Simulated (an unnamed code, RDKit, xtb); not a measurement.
# Isomers of C5H7FS2, a sample narrowed down, part 2 of 2

Which of a sample of isomers of C5H7FS2 is the most stable in the gas at 298.15 K, and what are its properties? The sample is small against all isomers, and the most stable one of this formula need not be in it.

xtb, the unnamed code and PySCF; isolated molecules.

### 10 c941a at MP2/def2-TZVPP

File input.yaml:

```yaml
crystal:
  periodic: [false, false, false]
  atoms:
    - {symbol: C, position_ang: [-3.445809, 0.405069, 1.042839]}
    - {symbol: C, position_ang: [-1.287303, 1.071038, -0.545761]}
    - {symbol: C, position_ang: [-0.800473, -0.177354, -0.716522]}
    - {symbol: C, position_ang: [0.686065, -0.314166, -0.819806]}
    - {symbol: C, position_ang: [1.159550, 1.053382, -1.316582]}
    - {symbol: F, position_ang: [-1.556488, -1.284475, -0.689756]}
    - {symbol: S, position_ang: [-2.934665, 1.580012, -0.250216]}
    - {symbol: S, position_ang: [-0.000541, 2.302371, -0.602136]}
    - {symbol: H, position_ang: [-4.468940, 0.695117, 1.321562]}
    - {symbol: H, position_ang: [-2.790480, 0.492459, 1.921396]}
    - {symbol: H, position_ang: [-3.446436, -0.626826, 0.667897]}
    - {symbol: H, position_ang: [1.119714, -0.560000, 0.170849]}
    - {symbol: H, position_ang: [0.974152, -1.120769, -1.514164]}
    - {symbol: H, position_ang: [2.183359, 1.305082, -1.007233]}
    - {symbol: H, position_ang: [1.088030, 1.116118, -2.414700]}
basis:
  gaussian: {orbitals: def2-TZVPP}
correlation: {method: mp2, frozen_orbitals: {C: 1, S: 5, H: 0, F: 1}}
```

Command:

```
$ dft run input.yaml --threads 4 --pin off --max-ram 7830MiB --events-out events.jsonl --progress --plain --runs-dir runs
```

What it wrote:

```text
Warning: RAYON_NUM_THREADS=4 ignored (pool sized by the plan → 4); use --threads N
Functional definition: HF
  name "HF"
  exchange = exact_x
  correlation = 0
2205 factors; integrals over basis functions are off by at most 1.1e-3 eV
mean field evaluation 1: about -29602.1065 eV, gradient 3.5e1 eV
mean field evaluation 2: about -29602.6156 eV, gradient 3.6e1 eV
mean field evaluation 4: about -29606.3276 eV, gradient 5.5e0 eV
mean field evaluation 8: about -29606.4235 eV, gradient 4.6e-1 eV
mean field evaluation 16: about -29606.4245 eV, gradient 2.7e-6 eV
mean field -29606.42454856 eV, -1088.0160342044 hartree, gradient 2.7e-6 eV, S^2 0.000000; 0 other end points of the search recorded, 0 dependent functions left out; unrestricted orbitals would lower it
16 core orbitals not correlated: weight in the atoms' cores, before any rotation towards them, 1.000 or more for the frozen orbitals, at most 0.000 for the correlated occupied ones
reference -29606.42454856 eV, -1088.0160342044 hartree; 23, 23 occupied and 329, 329 virtual orbitals, 2205 factors
second order -38.68456841 eV of doubles, -0.00000000 eV of singles
Total energy: -29645.10911698 eV, -1089.4376658722 hartree
```

It took 14 s on 4 threads of Arm Neoverse V1, shared host; peak memory 1.5 GiB.

### 11 c867a at CCSD(T)/def2-SVP

File input.yaml:

```yaml
crystal:
  periodic: [false, false, false]
  atoms:
    - symbol: C
      position_ang: [-2.686495, 1.102024, 1.019380]
    - symbol: C
      position_ang: [-1.653081, 0.878867, 0.192579]
    - symbol: C
      position_ang: [-1.362729, -0.493442, -0.354449]
    - symbol: C
      position_ang: [0.099591, -0.905560, -0.180412]
    - symbol: C
      position_ang: [0.267466, 1.482600, -1.629575]
    - symbol: F
      position_ang: [-2.941708, 2.320116, 1.514930]
    - symbol: S
      position_ang: [1.243956, -0.026310, -1.316066]
    - symbol: S
      position_ang: [-0.545014, 2.210964, -0.177283]
    - symbol: H
      position_ang: [-3.384282, 0.332865, 1.364269]
    - symbol: H
      position_ang: [-1.632805, -0.556188, -1.424994]
    - symbol: H
      position_ang: [-2.009052, -1.218229, 0.169656]
    - symbol: H
      position_ang: [0.418944, -0.732501, 0.860479]
    - symbol: H
      position_ang: [0.227158, -1.975704, -0.404340]
    - symbol: H
      position_ang: [0.976698, 2.240902, -1.993125]
    - symbol: H
      position_ang: [-0.481458, 1.313660, -2.418864]
basis:
  gaussian:
    orbitals: def2-SVP
correlation:
  method: ccsd_t
  frozen_orbitals: {C: 1, S: 5, H: 0, F: 1}
```

Command:

```
$ dft run input.yaml --threads 4 --pin off --max-ram 7830MiB --events-out events.jsonl --progress --plain --runs-dir runs
```

What it wrote, shortened:

```text
Warning: RAYON_NUM_THREADS=4 ignored (pool sized by the plan → 4); use --threads N
Functional definition: HF
  name "HF"
[...]
1545 factors; integrals over basis functions are off by at most 1.2e-3 eV
[...]
mean field -29589.42468951 eV, -1087.3913009070 hartree, gradient 2.2e-6 eV, S^2 0.000000; 0 other end points of the search recorded, 0 dependent functions left out; unrestricted orbitals would lower it
16 core orbitals not correlated: weight in the atoms' cores, before any rotation towards them, 1.000 or more for the frozen orbitals, at most 0.000 for the correlated occupied ones
reference -29589.42468951 eV, -1087.3913009070 hartree; 23, 23 occupied and 116, 116 virtual orbitals, 1545 factors
second order -30.57855914 eV of doubles, -0.00000000 eV of singles
cycle   1  -31.47362126 eV  change   -9.0e-1 eV  update   1.3e-1
[...]
cycle   9  -32.47931127 eV  change   -2.3e-6 eV  update   3.0e-5
perturbative correction -1.12678849 eV, -0.0414087132 hartree
Total energy: -29623.03078926 eV, -1088.6263022940 hartree
```

It took 46 s on 4 threads of Arm Neoverse V1, shared host; peak memory 1.5 GiB.

For c941a, c867a, c344d the log finds that unrestricted Hartree-Fock orbitals lie lower, a sign to watch the closed-shell reference there.

### 12 Free energies and the winner

Energies in kcal/mol from c941a; G adds the thermal terms to the CCSD(T)/def2-SVP + MP2/def2-TZVPP - MP2/def2-SVP energy. The columns left of the relaxed level are at the tight-binding geometries.

| label | SMILES | spin | GFN2-xTB | HF/STO-3G | r2SCAN-D4/def2-SVP | r2SCAN-D4/def2-SVP, relaxed | HF/def2-SVP | MP2/def2-SVP | CCSD(T)/def2-SVP + MP2/def2-TZVPP - MP2/def2-SVP | G | share at equilibrium | T1 |
| --- | --- | --- | --- | --- | --- | --- | --- | --- | --- | --- | --- | --- |
| c941a | CSC1=C(F)CCS1 | singlet | 0.0 | 0.0 | 0.0 | 0.0 | 0.0 | 0.0 | 0.0 | 0.0 | 99.6 % | 0.011 |
| c867a | F/C=C1/CCSCS1 | singlet | 4.7 | 7.9 | 1.7 | 2.7 | 2.5 | 3.5 | 2.2 | 3.3 | 0.4 % | 0.011 |
| c344d | CC(=S)[C@@H]1SC[C@H]1F | singlet | 2.6 | 30.2 | 7.0 | 6.6 | 3.5 | 3.6 | 5.4 | 5.5 | < 0.1 % | 0.014 |

Lowest found: c941a, `CSC1=C(F)CCS1`, a singlet. Bond lengths: C2–C3 1.351 Å, C3–C4 1.496 Å, C4–C5 1.530 Å, C3–F6 1.341 Å, C1–S7 1.820 Å, C2–S7 1.749 Å, C2–S8 1.782 Å, C5–S8 1.848 Å, C1–H9 1.099 Å, C1–H10 1.100 Å, C1–H11 1.098 Å, C4–H12 1.109 Å, C4–H13 1.103 Å, C5–H14 1.099 Å, C5–H15 1.102 Å. Some angles: C2–C3–C4 116.8°, C2–C3–F6 123.9°, C4–C3–F6 119.1°, C3–C2–S7 129.0°, C3–C2–S8 112.0°, S7–C2–S8 119.0°, C3–C4–C5 104.4°, C4–C5–S8 106.5°, C1–S7–C2 101.3°, C2–S8–C5 89.9°.

```xyz
15

C    -3.4458    0.4051    1.0428
C    -1.2873    1.0710   -0.5458
C    -0.8005   -0.1774   -0.7165
C     0.6861   -0.3142   -0.8198
C     1.1596    1.0534   -1.3166
F    -1.5565   -1.2845   -0.6898
S    -2.9347    1.5800   -0.2502
S    -0.0005    2.3024   -0.6021
H    -4.4689    0.6951    1.3216
H    -2.7905    0.4925    1.9214
H    -3.4464   -0.6268    0.6679
H     1.1197   -0.5600    0.1708
H     0.9742   -1.1208   -1.5142
H     2.1834    1.3051   -1.0072
H     1.0880    1.1161   -2.4147
```

### 13 What came out

This closing draws on all 2 parts.

```
                                 quantity                                                                     value
                   lowest structure found                                                    CSC1=C(F)CCS1, singlet
                            next finalist                          F/C=C1/CCSCS1, singlet, 3.3 kcal/mol higher in G
share at equilibrium, among the finalists                                                                    99.6 %
                                   funnel  25 starts, 24 minima at GFN2-xTB, 15 screening runs, 4 relaxed, 3 ranked
```

The lowest structure found is `CSC1=C(F)CCS1`. The margin of 3.3 kcal/mol over the next finalist is beyond the usual error of the last level; it says nothing of structures that weren't ranked. GFN2-xTB, HF/STO-3G, r2SCAN-D4/def2-SVP, r2SCAN-D4/def2-SVP, relaxed, HF/def2-SVP and MP2/def2-SVP already put its bonding pattern lowest among the structures in one piece. 9 minima inside the window were never screened. Lowest found is not proven lowest: the search is finite, and each finalist counts with one conformer. Only 8 drawn patterns were tried, so whole families of isomers are missing, and the result ranks this sample alone.
